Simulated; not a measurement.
**RbSi3: one candidate of a structure search**

Aim: relax a trial structure of RbSi3 and see where it ends, then test the end with a random kick.

Method: DFT PBE, scalar-relativistic, plane waves, PAW.

## Step 1: The starting structure

It takes space group P-6m2 (No. 187, hexagonal). The conventional cell has a = 4.059 Å, b = 4.059 Å, c = 10.426 Å, α = 90.00°, β = 90.00°, γ = 120.00°. Rb (site symmetry -6m2) is surrounded by 6 Si at 3.79 Å and 6 Rb at 4.06 Å. Around Si (site symmetry 3m) lie 3 Si at 3.24 Å and 3 Rb at 3.79 Å. Around Si (site symmetry -6m2) lie 6 Si at 3.24 Å.

Structure file:

```
Rb Si
1.0
     4.05900    0.00000    0.00000
    -2.02950    3.51519    0.00000
     0.00000    0.00000   10.42648
Rb Si
1 3
Cartesian
  0.0000 0.0000 0.0000
  0.0000 2.3435 2.9808
  0.0000 0.0000 5.2132
  0.0000 2.3435 7.4457
```

A structure generator made this guess: close-packed layers stacked ABAB|A (P-6m2, No. 187). The dimensions are guesses.

## Step 2: Probe: one point on a coarse mesh

Input file input.yaml:

```yaml
crystal:
  lattice:
    - [4.05899602, 0.0, 0.0]
    - [-2.02949801, 3.51519367, 0.0]
    - [0.0, 0.0, 10.42647883]
  atoms:
    - { symbol: Rb, position: [0.0, 0.0, 0.0] }
    - { symbol: Si, position: [0.33333333, 0.66666667, 0.2858867] }
    - { symbol: Si, position: [0.0, 0.0, 0.5] }
    - { symbol: Si, position: [0.33333333, 0.66666667, 0.7141133] }
basis:
  ecutwfc: 420
kpoints:
  mp_grid: { grid: [6, 6, 2] }
hamiltonian:
  xc: pbe
scf:
  occupations: { method: gaussian, width: 0.1 }
  lower_state_search: "off"
output:
  forces: true
  stress: true
  eigenvalues: true
```

Started as:

```sh
$ dft run input.yaml --threads 1 --pin off --max-ram 2048MiB --backend cpu --events-out ev --progress --plain --runs-dir out
```

The program printed, shortened:

```text
[...]
SCF converged after 7 iterations
Free energy (F): -5169.282891 eV
[...]
E sigma→0 (E₀):  -5169.270878 eV
Entropy (-TS):   -0.024026 eV (-6.007 meV/atom)
Fermi energy:    3.143935 eV
[...]
--- Forces (eV/Å), atoms counted from 1 ---
  atom   1  Rb     0.00000000     0.00000000     0.00000000
  atom   2  Si    -0.00000000    -0.00000000     1.41922043
  atom   3  Si    -0.00000000     0.00000000     0.00000000
  atom   4  Si     0.00000000     0.00000000    -1.41922043
[...]
--- Stress (GPa, compression-positive) ---
       -6.419226       0.000000       0.000000
        0.000000      -6.419226       0.000000
        0.000000       0.000000      -9.096903
  P = ⅓ Tr σ = -7.3118 GPa (-73.118 kbar)
--- Band table (eV; the first three rows and the last of 14) ---
  k-point 0: bands = ["-25.0129", "-9.0768", "-8.9241", "-8.9241", "-5.4933", "-4.1313", "-2.3686", "1.9088", "2.5317", "4.4678", "4.4678", "5.2843", "5.2843", "5.4456", "6.0286"]
[...]
```

It took 2.3 s on 1 thread of Arm Neoverse V2, shared host; peak memory 0.31 GiB.

Read-out: pressure -7.3 GPa, largest force 1.42 eV/Å, gap on this mesh none (metal). A cheap, loose relaxation comes first.

## Step 3: Rough relaxation on the coarse mesh

input.yaml: that of step 2 with these lines changed.

```diff
@@ -23 +23,6 @@
   eigenvalues: true
+relax:
+  adjacent_minimum: "off"
+  f_tol: 0.04
+  max_steps: 70
+  cell: { stress_tol: 0.4 }
```

Started as:

```sh
$ dft run input.yaml --threads 1 --pin off --max-ram 2048MiB --backend cpu --events-out ev --progress --plain --runs-dir out
```

The program printed:

```text
Warning: RAYON_NUM_THREADS=1 ignored (pool sized by the plan → 1); use --threads N
Engine: dft, aarch64-unknown-linux-gnu
Pseudopotentials: kind: paw
Pseudopotential: Rb, paw, valence charge 9, recommended cutoff 420 eV (normal), Rb.paw
Pseudopotential: Si, paw, valence charge 4, recommended cutoff 420 eV (normal), Si.paw
Functional definition: PBE
  parameter kappa = 0.804
  parameter beta = 0.06672455060314922
  exchange = pbe_x(kappa = kappa, mu = beta*pi^2/3)
  correlation = pbe_c(beta = beta)
Crystal: 4 atoms, lattice volume = 148.767 Å³
Basis set: ecut = 420 eV, 2891 PW (Γ), exchange–correlation on 60×60×144 points (8 copies of the dense FFT grid, shifted against one another)
Bands: 15, of which v1, the nominal top of the filled ones, is band 11 counted from 1 (10 counted from 0)
Symmetry: 12 space group operations
Space group: P-6m2 (ITA 187), of the structure as read, at distance tolerance 5.3e-5 Å
k-points: 14 of 72 (time reversal used)
Non-local potential: Rb, projectors of the file, l = 0: 3, l = 1: 2, l = 2: 2
Non-local potential: Si, projectors of the file, l = 0: 2, l = 1: 2, l = 2: 2
PAW form: soft (Blöchl's): semilocal exchange-correlation on the pseudo side does not see the compensation charge
PAW one-centre angular grid: Rb, 110 points (default); XC on 64 Gauss nodes
PAW one-centre angular grid: Si, 110 points (default); XC on 64 Gauss nodes
Initial density: superposition of atomic densities (neutral atoms: chi_scale 0, normalization atom), corrected by the library's trained network
Initial wavefunctions: pseudopotential atomic-orbital guess
Functional: x = pbe(κ = 0.804, μ = 0.2195149727645171), c = pbe(β = 0.06672455060314922)
SCF iter   1: F=—  HF=-5169.283093 eV  |F-HF|=—  |Δ(HF+E_count)|=         —  Δρ=2.79e-3  dr2=2.82e-2  ethr=1.77e-3  ⟨swp⟩=7.6  Hψ=1287  notcnv=0
preconditioner: auto → Resta (q_TF=auto, 1.969 Å⁻¹)  ε∞=4.0  [insulator: Δε(μ)=0.130 eV  Ē_g=7.717 eV  σ=0.100 eV  W_gap=0.58  n_scr=24 (ndim 8)  ℏωp=13.3 eV  f_vac=0.000  D(μ)=4.46/eV (n_scr^D=36)  ε∞_Penn≈4.0]
SCF iter   2: F=—  HF=-5169.281893 eV  |F-HF|=—  |Δ(HF+E_count)|=   1.20e-3  Δρ=1.35e-3  dr2=4.25e-3  ethr=1.34e-4  ⟨swp⟩=1.2  Hψ=329  notcnv=0
preconditioner: auto → Kerker (q_TF=auto, 1.969 Å⁻¹)  [metal: Δε(μ)=0.101 eV  Ē_g=7.714 eV  σ=0.100 eV  W_gap=0.47  n_scr=24 (ndim 8)  ℏωp=13.3 eV  f_vac=0.000  D(μ)=4.71/eV (n_scr^D=36)]
SCF iter   3: F=—  HF=-5169.282684 eV  |F-HF|=—  |Δ(HF+E_count)|=   7.91e-4  Δρ=4.24e-4  dr2=6.81e-4  ethr=2.02e-5  ⟨swp⟩=2.3  Hψ=263  notcnv=0
SCF iter   4: F=—  HF=-5169.282885 eV  |F-HF|=—  |Δ(HF+E_count)|=   2.00e-4  Δρ=9.88e-5  dr2=3.67e-5  ethr=3.24e-6  ⟨swp⟩=2.3  Hψ=257  notcnv=0
SCF iter   5: F=—  HF=-5169.282891 eV  |F-HF|=—  |Δ(HF+E_count)|=   6.17e-6  Δρ=2.55e-5  dr2=6.40e-6  ethr=1.75e-7  ⟨swp⟩=2.3  Hψ=293  notcnv=0
SCF iter   6: F=—  HF=-5169.282891 eV  |F-HF|=—  |Δ(HF+E_count)|=   1.38e-7  Δρ=9.08e-6  dr2=3.99e-7  ethr=3.05e-8  ⟨swp⟩=2.0  Hψ=233  notcnv=0
SCF iter   7: F=-5169.282891 eV  HF=-5169.282891 eV  |F-HF|=3.74e-9  |Δ(HF+E_count)|=   8.60e-8  Δρ=1.87e-6  dr2=8.09e-9  ethr=4.76e-10  ⟨swp⟩=7.4  Hψ=1130  notcnv=0
SCF 1 converged in 7 iterations: F = -5169.282891 eV  dr2 = 8.09e-9
relax step   1: F+E_penalty+E_count = -5169.28289129 eV  Δ(F+E_penalty+E_count) = +0.000e0 eV  max|allowed force component| = 1.419e0 eV/Å  Δτ_max = 0.0000 Å  P = -7.312 GPa  Ω = 148.767 Å³  (7 SCF iters, dr2 threshold 1.00e-7 eV, accepted)
Crystal: 4 atoms, lattice volume = 133.525 Å³
Basis set: ecut = 420 eV, 2613 PW (Γ), exchange–correlation on 60×60×144 points (8 copies of the dense FFT grid, shifted against one another)
Initial density: handed on by an earlier stage of this run
Initial wavefunctions: those handed on with the density
iter 1 solved again at ethr=3.33e-4 eV; its pass at ethr=3.10e-3 eV (dr2=7.00e-2 eV) is discarded
SCF iter   1: F=—  HF=-5170.704371 eV  |F-HF|=—  |Δ(HF+E_count)|=         —  Δρ=6.37e-3  dr2=6.99e-2  ethr=3.33e-4  ⟨swp⟩=1.0  Hψ=1487  notcnv=0
preconditioner: auto → Kerker (q_TF=auto, 2.004 Å⁻¹)  [metal: Δε(μ)=0.025 eV  Ē_g=8.104 eV  σ=0.100 eV  W_gap=0.14  n_scr=24 (ndim 8)  ℏωp=14.0 eV  f_vac=0.000  D(μ)=3.70/eV (n_scr^D=36)]
SCF iter   2: F=—  HF=-5170.696341 eV  |F-HF|=—  |Δ(HF+E_count)|=   8.03e-3  Δρ=3.63e-3  dr2=2.23e-2  ethr=3.33e-4  ⟨swp⟩=1.0  Hψ=210  notcnv=0
SCF iter   3: F=—  HF=-5170.694324 eV  |F-HF|=—  |Δ(HF+E_count)|=   2.02e-3  Δρ=4.52e-4  dr2=1.47e-3  ethr=1.06e-4  ⟨swp⟩=2.2  Hψ=294  notcnv=0
SCF iter   4: F=—  HF=-5170.694331 eV  |F-HF|=—  |Δ(HF+E_count)|=   7.17e-6  Δρ=1.68e-4  dr2=2.75e-4  ethr=7.01e-6  ⟨swp⟩=1.1  Hψ=212  notcnv=0
SCF iter   5: F=—  HF=-5170.694319 eV  |F-HF|=—  |Δ(HF+E_count)|=   1.20e-5  Δρ=4.73e-5  dr2=1.09e-5  ethr=1.31e-6  ⟨swp⟩=1.9  Hψ=228  notcnv=0
SCF iter   6: F=—  HF=-5170.694317 eV  |F-HF|=—  |Δ(HF+E_count)|=   1.29e-6  Δρ=1.28e-5  dr2=4.20e-7  ethr=5.17e-8  ⟨swp⟩=2.9  Hψ=327  notcnv=0
SCF iter   7: F=-5170.694318 eV  HF=-5170.694318 eV  |F-HF|=7.44e-9  |Δ(HF+E_count)|=   2.41e-7  Δρ=3.14e-6  dr2=2.61e-8  ethr=1.90e-9  ⟨swp⟩=7.1  Hψ=1095  notcnv=0
SCF 2 converged in 7 iterations: F = -5170.694318 eV  dr2 = 2.61e-8
relax step   2: F+E_penalty+E_count = -5170.69431771 eV  Δ(F+E_penalty+E_count) = -1.411e0 eV  max|allowed force component| = 1.953e0 eV/Å  Δτ_max = 0.1959 Å  P = -7.896 GPa  Ω = 133.525 Å³  energy of the carried Pulay correction = +6.124e-4 eV  (7 SCF iters, dr2 threshold 4.00e-7 eV, accepted)
Crystal: 4 atoms, lattice volume = 122.676 Å³
Basis set: ecut = 420 eV, 2455 PW (Γ), exchange–correlation on 60×60×144 points (8 copies of the dense FFT grid, shifted against one another)
iter 1 solved again at ethr=2.66e-4 eV; its pass at ethr=3.10e-3 eV (dr2=5.59e-2 eV) is discarded
SCF iter   1: F=—  HF=-5172.015859 eV  |F-HF|=—  |Δ(HF+E_count)|=         —  Δρ=6.40e-3  dr2=5.57e-2  ethr=2.66e-4  ⟨swp⟩=1.0  Hψ=1528  notcnv=0
preconditioner: auto → Kerker (q_TF=auto, 2.033 Å⁻¹)  [metal: Δε(μ)=0.044 eV  Ē_g=8.523 eV  σ=0.100 eV  W_gap=0.24  n_scr=24 (ndim 8)  ℏωp=14.6 eV  f_vac=0.000  D(μ)=3.14/eV (n_scr^D=24)]
SCF iter   2: F=—  HF=-5172.010194 eV  |F-HF|=—  |Δ(HF+E_count)|=   5.66e-3  Δρ=3.86e-3  dr2=2.15e-2  ethr=2.65e-4  ⟨swp⟩=1.0  Hψ=210  notcnv=0
SCF iter   3: F=—  HF=-5172.007892 eV  |F-HF|=—  |Δ(HF+E_count)|=   2.30e-3  Δρ=4.06e-4  dr2=8.16e-4  ethr=1.02e-4  ⟨swp⟩=2.5  Hψ=295  notcnv=0
SCF iter   4: F=—  HF=-5172.007936 eV  |F-HF|=—  |Δ(HF+E_count)|=   4.40e-5  Δρ=1.24e-4  dr2=5.65e-5  ethr=3.89e-6  ⟨swp⟩=2.3  Hψ=261  notcnv=0
SCF iter   5: F=—  HF=-5172.007940 eV  |F-HF|=—  |Δ(HF+E_count)|=   4.29e-6  Δρ=4.40e-5  dr2=6.42e-6  ethr=2.69e-7  ⟨swp⟩=2.6  Hψ=305  notcnv=0
SCF iter   6: F=-5172.007939 eV  HF=-5172.007940 eV  |F-HF|=1.72e-8  |Δ(HF+E_count)|=   4.61e-7  Δρ=1.25e-5  dr2=3.71e-7  ethr=1.90e-9  ⟨swp⟩=5.0  Hψ=1260  notcnv=0
SCF 3 converged in 6 iterations: F = -5172.007939 eV  dr2 = 3.71e-7
relax step   3: F+E_penalty+E_count = -5172.00793950 eV  Δ(F+E_penalty+E_count) = -1.314e0 eV  max|allowed force component| = 2.030e0 eV/Å  Δτ_max = 0.1960 Å  P = -7.412 GPa  Ω = 122.676 Å³  energy of the carried Pulay correction = +1.090e-3 eV  (6 SCF iters, dr2 threshold 4.00e-7 eV, accepted)
[... 11 lines left out ...]
relax step   4: F+E_penalty+E_count = -5173.10872388 eV  Δ(F+E_penalty+E_count) = -1.101e0 eV  max|allowed force component| = 1.241e0 eV/Å  Δτ_max = 0.1946 Å  P = -5.248 GPa  Ω = 114.126 Å³  energy of the carried Pulay correction = +1.495e-3 eV  (6 SCF iters, dr2 threshold 4.00e-7 eV, accepted)
[... 11 lines left out ...]
relax step   5: F+E_penalty+E_count = -5173.48008314 eV  Δ(F+E_penalty+E_count) = -3.714e-1 eV  max|allowed force component| = 7.638e-1 eV/Å  Δτ_max = 0.1513 Å  P = -1.069 GPa  Ω = 105.370 Å³  energy of the carried Pulay correction = +1.938e-3 eV  (6 SCF iters, dr2 threshold 4.00e-7 eV, accepted)
[... 11 lines left out ...]
relax step   6: F+E_penalty+E_count = -5173.66106974 eV  Δ(F+E_penalty+E_count) = -1.810e-1 eV  max|allowed force component| = 2.864e-1 eV/Å  Δτ_max = 0.1111 Å  P = +0.158 GPa  Ω = 98.158 Å³  energy of the carried Pulay correction = +2.326e-3 eV  (6 SCF iters, dr2 threshold 4.00e-7 eV, accepted)
[... 10 lines left out ...]
relax step   7: F+E_penalty+E_count = -5173.68110365 eV  Δ(F+E_penalty+E_count) = -2.003e-2 eV  max|allowed force component| = 3.002e-2 eV/Å  Δτ_max = 0.0584 Å  P = +0.808 GPa  Ω = 95.422 Å³  energy of the carried Pulay correction = +2.479e-3 eV  (5 SCF iters, dr2 threshold 4.00e-7 eV, accepted)
[... 10 lines left out ...]
relax step   8: F+E_penalty+E_count = -5173.68427072 eV  Δ(F+E_penalty+E_count) = -3.167e-3 eV  max|allowed force component| = 8.424e-2 eV/Å  Δτ_max = 0.0034 Å  P = +0.025 GPa  Ω = 96.933 Å³  energy of the carried Pulay correction = +2.394e-3 eV  (5 SCF iters, dr2 threshold 4.00e-7 eV, accepted)
[... 8 lines left out ...]
relax step   9: F+E_penalty+E_count = -5173.68495529 eV  Δ(F+E_penalty+E_count) = -6.846e-4 eV  max|allowed force component| = 3.847e-2 eV/Å  Δτ_max = 0.0065 Å  P = -0.025 GPa  Ω = 97.356 Å³  energy of the carried Pulay correction = +2.370e-3 eV  (4 SCF iters, dr2 threshold 4.00e-7 eV, accepted)
Basis set: ecut = 420 eV, 1899 PW (Γ), exchange–correlation on 54×54×108 points (8 copies of the dense FFT grid, shifted against one another)
Initial wavefunctions: pseudopotential atomic-orbital guess (no wavefunctions were taken with the density)
iter 1 solved again at ethr=2.84e-7 eV; its pass at ethr=3.10e-3 eV (dr2=5.96e-5 eV) is discarded
SCF iter   1: F=—  HF=-5173.684312 eV  |F-HF|=—  |Δ(HF+E_count)|=         —  Δρ=6.20e-5  dr2=4.73e-7  ethr=2.84e-7  ⟨swp⟩=3.1  Hψ=1994  notcnv=0
preconditioner: auto → Resta (q_TF=auto, 2.113 Å⁻¹)  ε∞=4.0  [insulator: Δε(μ)=0.153 eV  Ē_g=9.409 eV  σ=0.100 eV  W_gap=0.59  n_scr=22 (ndim 8)  ℏωp=16.4 eV  f_vac=0.000  D(μ)=1.68/eV (n_scr^D=4)  ε∞_Penn≈4.0]
SCF iter   2: F=—  HF=-5173.684310 eV  |F-HF|=—  |Δ(HF+E_count)|=   1.70e-6  Δρ=3.23e-5  dr2=1.34e-7  ethr=2.25e-9  ⟨swp⟩=2.1  Hψ=357  notcnv=0
SCF iter   3: F=—  HF=-5173.684311 eV  |F-HF|=—  |Δ(HF+E_count)|=   1.32e-6  Δρ=1.87e-6  dr2=6.86e-9  ethr=6.39e-10  ⟨swp⟩=2.0  Hψ=354  notcnv=0
SCF iter   4: F=-5173.684311 eV  HF=-5173.684311 eV  |F-HF|=8.79e-10  |Δ(HF+E_count)|=   2.83e-9  Δρ=9.31e-7  dr2=1.23e-9  ethr=1.22e-11  ⟨swp⟩=6.1  Hψ=921  notcnv=0
SCF 10 converged in 4 iterations: F = -5173.684311 eV  dr2 = 1.23e-9
relax step  10: F+E_penalty+E_count = -5173.68431146 eV  Δ(F+E_penalty+E_count) = +6.438e-4 eV  max|allowed force component| = 3.845e-2 eV/Å  Δτ_max = 0.0000 Å  P = -0.033 GPa  Ω = 97.356 Å³  stress off target by 1.36e-1 GPa  SCF on the basis re-selected at this cell (its energy is not comparable with the rows above)  (4 SCF iters)
basis re-selected at this cell: Δ(F+E_penalty+E_count) = +6.438e-4 eV, ΔP = -0.008 GPa vs the last step (what re-selecting the basis moved, of the pressure what is left beyond the Pulay correction that the steps carried, after the strain that the cell walked since its last selection, with what the two solves' SCF thresholds leave and, on support functions, any second-order correction that the steps lacked; it is no measure of the basis error at this ecutwfc). The dense FFT grid was sized anew with the basis: this SCF ran on 27×27×54 points, the steps before it on 30×30×72, so part of this shift can come from that change (see relax.cell in the input reference). This SCF's stress stands 1.36e-1 GPa from its target on what of the cell is left free (relax.cell.stress_tol is 4.00e-1 GPa) and its largest allowed force component is 3.85e-2 eV/Å (relax.f_tol is 4.00e-2 eV/Å): within both
SCF converged after 4 iterations
Free energy (F): -5173.684311 eV
Harris-Foulkes:  -5173.684311 eV  (|F-HF|=8.79e-10)
Internal energy: -5173.675929 eV  (E = F + TS)
E sigma→0 (E₀):  -5173.680120 eV
Entropy (-TS):   -0.008383 eV (-2.096 meV/atom)
Fermi energy:    6.954051 eV
--- Per-component energies (eV) ---
  E_band       = -51.334302
  E_kinetic    = 311.751224
  E_local      = -587.185871  (includes V_loc(G=0)·N_el)
  E_nonlocal   = 250.289329
  E_hartree    = 146.938934
  E_xc         = -295.981670
  E_vxc        = -276.883708  (∫ρ·V_xc dr)
  E_paw        = -4155.077914  (= ΣΔE_a)
  E_vpaw       = -43.183217  (= ΣTr[D̂ρ^β])
  E_aug_tail   = 0.000020  (compensation charges beyond the density's cutoff)
  E_ewald      = -844.409981
  E_smearing   = -0.008383  (= −TS)
  E_closure    = 0.000000  (closes the sum)
  Σ components = -5173.684311   (vs F -5173.684311, Δ=0.00e0)
--- Forces (eV/Å), atoms counted from 1 ---
  atom   1  Rb     0.00000000    -0.00000000    -0.00000000
  atom   2  Si     0.00000000    -0.00000000    -0.03845071
  atom   3  Si     0.00000000     0.00000000     0.00000000
  atom   4  Si     0.00000000    -0.00000000     0.03845071
  max |Σ_I F_I| component: 3.89e-16 eV/Å
--- Stress (GPa, compression-positive) ---
       -0.116937      -0.000000      -0.000000
       -0.000000      -0.116937       0.000000
       -0.000000       0.000000       0.136280
  P = ⅓ Tr σ = -0.0325 GPa (-0.325 kbar)
--- Band table (eV; the first three rows and the last of 14) ---
  k-point 0: bands = ["-21.4391", "-5.6556", "-5.6050", "-5.1700", "-5.1700", "-0.7286", "2.7515", "5.3992", "5.3992", "7.0408", "7.7935", "8.1918", "9.2338", "9.2338", "9.4490"]
  k-point 1: bands = ["-21.4391", "-6.0106", "-5.1700", "-5.1700", "-5.1324", "-1.1485", "3.7680", "5.3908", "5.3908", "5.7758", "7.0900", "9.2893", "9.2893", "9.4007", "9.4007"]
  k-point 2: bands = ["-21.4129", "-5.5853", "-5.4828", "-5.2251", "-5.2233", "-0.4606", "2.8323", "3.3109", "4.8265", "6.8236", "7.8792", "8.7801", "8.8615", "8.9057", "9.9347"]
  k-point 13: bands = ["-21.3196", "-5.8800", "-5.8390", "-5.3414", "-2.7022", "-1.5059", "1.5131", "1.5551", "3.4731", "4.7672", "5.6249", "8.7356", "8.9713", "10.0250", "10.6598"]
--- Relaxed structure (9 steps of the walk, 9 accepted, 1 SCFs on fresh bases) ---
  F+E_penalty+E_count = -5173.68431146 eV   max|allowed force component| = 3.845e-2 eV/Å   (the final SCF, on the basis selected at the relaxed cell)
  cell:  # Å, volume = 97.3558 Å³
    - [3.7808750289580475, 1.5937054269875612e-33, 0.0]
    - [-1.8904375144790238, 3.2743338236118937, 0.0]
    - [0.0, 0.0, 7.86405433313685]
  atoms:
    - { symbol: Rb, position: [-1.8503717008154225e-17, -9.251858607474687e-18, 6.655069287573884e-19] }
    - { symbol: Si, position: [0.3333333333333333, 0.6666666666666666, 0.34133810133808024] }
    - { symbol: Si, position: [-1.8503717008154222e-17, -9.251858607474687e-18, 0.5] }
    - { symbol: Si, position: [0.3333333333333333, 0.6666666666666666, 0.6586618986619197] }
```

It took 26 s on 1 thread of Arm Neoverse V2, shared host; peak memory 0.33 GiB.

The steps of the relaxation:

| step | energy from step 1 (eV/cell) | largest force component (eV/Å) | pressure (GPa) | volume (Å³) |
| --- | --- | --- | --- | --- |
| 1 | 0.0000 | 1.4192 | -7.31 | 148.77 |
| 2 | -1.4114 | 1.9529 | -7.90 | 133.52 |
| 3 | -2.7250 | 2.0302 | -7.41 | 122.68 |
| 4 | -3.8258 | 1.2415 | -5.25 | 114.13 |
| 5 | -4.1972 | 0.7638 | -1.07 | 105.37 |
| 6 | -4.3782 | 0.2864 | 0.16 | 98.16 |
| 7 | -4.3982 | 0.0300 | 0.81 | 95.42 |
| 8 | -4.4014 | 0.0842 | 0.02 | 96.93 |
| 9 | -4.4021 | 0.0385 | -0.02 | 97.36 |
| 10 | -4.4014 | 0.0385 | -0.03 | 97.36 |

Step 1 is the start. Step 10 repeats the geometry before it on a plane-wave basis chosen anew for that cell, so its energy need not be comparable with the rows above.

|  | before | after | change |
| --- | --- | --- | --- |
| a (Å) | 4.059 | 3.781 | -6.9 % |
| b (Å) | 4.059 | 3.781 | -6.9 % |
| c (Å) | 10.426 | 7.864 | -24.6 % |
| volume (Å³/atom) | 37.19 | 24.34 | -34.6 % |
| shortest distance (Å) | 3.237 | 2.495 | -22.9 % |
| space group (0.01 Å) | P-6m2 | P-6m2 | same |

The run keeps the 12 symmetry operations of the start, so it could not have lowered the symmetry.

## Step 4: Full relaxation

The end of the coarse run is made exact in the group found at a tolerance of 0.06 Å and reduced to its primitive cell.

Input file input.yaml:

```yaml
crystal:
  lattice:
    - [3.780875029, 0.0, 0.0]
    - [-1.8904375145, 3.2743338236, 0.0]
    - [0.0, 0.0, 7.8640543331]
  atoms:
    - { symbol: Rb, position: [0.0, 0.0, 0.0] }
    - { symbol: Si, position: [0.3333333333, 0.6666666667, 0.3413381013] }
    - { symbol: Si, position: [0.0, 0.0, 0.5] }
    - { symbol: Si, position: [0.3333333333, 0.6666666667, 0.6586618987] }
basis:
  ecutwfc: 420
kpoints:
  mp_grid: { grid: [12, 12, 6] }
hamiltonian:
  xc: pbe
scf:
  occupations: { method: gaussian, width: 0.1 }
output:
  forces: true
  stress: true
  eigenvalues: true
relax:
  adjacent_minimum: "off"
  f_tol: 0.01
  max_steps: 80
  cell: { stress_tol: 0.05 }
```

Started as:

```sh
$ dft run input.yaml --threads 1 --pin off --max-ram 2048MiB --backend cpu --events-out ev --progress --plain --runs-dir out
```

The program printed, shortened:

```text
Warning: RAYON_NUM_THREADS=1 ignored (pool sized by the plan → 1); use --threads N
[...]
[... 4 set-up lines as earlier in the session ...]
[...]
Crystal: 4 atoms, lattice volume = 97.356 Å³
[...]
  cell:  # Å, volume = 98.0063 Å³
    - [3.7866176397787434, 0.0, 0.0]
    - [-1.8933088198893717, 3.2793070704666643, 0.0]
    - [0.0, 0.0, 7.892606579534055]
  atoms:
    - { symbol: Rb, position: [0.0, -2.7755575615628914e-17, 0.0] }
    - { symbol: Si, position: [0.33333333333333337, 0.6666666666666667, 0.3419790729972376] }
    - { symbol: Si, position: [0.0, -2.7755575615628914e-17, 0.5] }
    - { symbol: Si, position: [0.33333333333333337, 0.6666666666666667, 0.6580209270027624] }
```

It took 38 s on 1 thread of Arm Neoverse V2, shared host; peak memory 0.38 GiB.

The steps of the relaxation:

```
step  energy from step 1 (eV/cell)  largest force component (eV/Å)  pressure (GPa)  volume (Å³)
   1                        0.0000                          0.0213            0.23        97.36
   2                       -0.0005                          0.0084            0.07        97.86
   3                       -0.0006                          0.0025            0.01        98.01
   4                       -0.0006                          0.0025            0.01        98.01
```

Step 1 is the start. Step 4 repeats the geometry before it on a plane-wave basis chosen anew for that cell, so its energy need not be comparable with the rows above.

|  | before | after | change |
| --- | --- | --- | --- |
| a (Å) | 3.781 | 3.787 | +0.2 % |
| b (Å) | 3.781 | 3.787 | +0.2 % |
| c (Å) | 7.864 | 7.893 | +0.4 % |
| volume (Å³/atom) | 24.34 | 24.50 | +0.7 % |
| shortest distance (Å) | 2.495 | 2.494 | 0.0 % |
| space group (0.01 Å) | P-6m2 | P-6m2 | same |

The run keeps the 12 symmetry operations of the start, so it could not have lowered the symmetry.

## Step 5: A further run, with the input changed

Input file input.yaml:

```yaml
crystal:
  lattice:
    - [3.7866176398, 0.0, 0.0]
    - [-1.8933088199, 3.2793070705, 0.0]
    - [0.0, 0.0, 7.8926065795]
  atoms:
    - { symbol: Rb, position: [0.0, 0.0, 0.0] }
    - { symbol: Si, position: [0.3333333333, 0.6666666667, 0.341979073] }
    - { symbol: Si, position: [0.0, 0.0, 0.5] }
    - { symbol: Si, position: [0.3333333333, 0.6666666667, 0.658020927] }
basis:
  ecutwfc: 420
kpoints:
  mp_grid: { grid: [12, 12, 6] }
hamiltonian:
  xc: pbe
scf:
  max_iter: 100
output:
  forces: true
  eigenvalues: true
  stress: true
```

Started as:

```sh
$ dft run input.yaml --threads 1 --pin off --max-ram 2048MiB --backend cpu --events-out ev --progress --plain --runs-dir out
```

The program printed:

```text
Error: YAML parse error: `scf.occupations.method` is required: fixed only where the cell keeps a band gap throughout the run, explicit beside scf.occupations.values (under evaluate: without them), else a smearing such as fermi_dirac (scf.occupations.width is optional; its entry in the input reference gives the default)
```

It took 0.02 s on 1 thread of Arm Neoverse V2, shared host; peak memory 0.022 GiB.

[end of part 1 of 3]
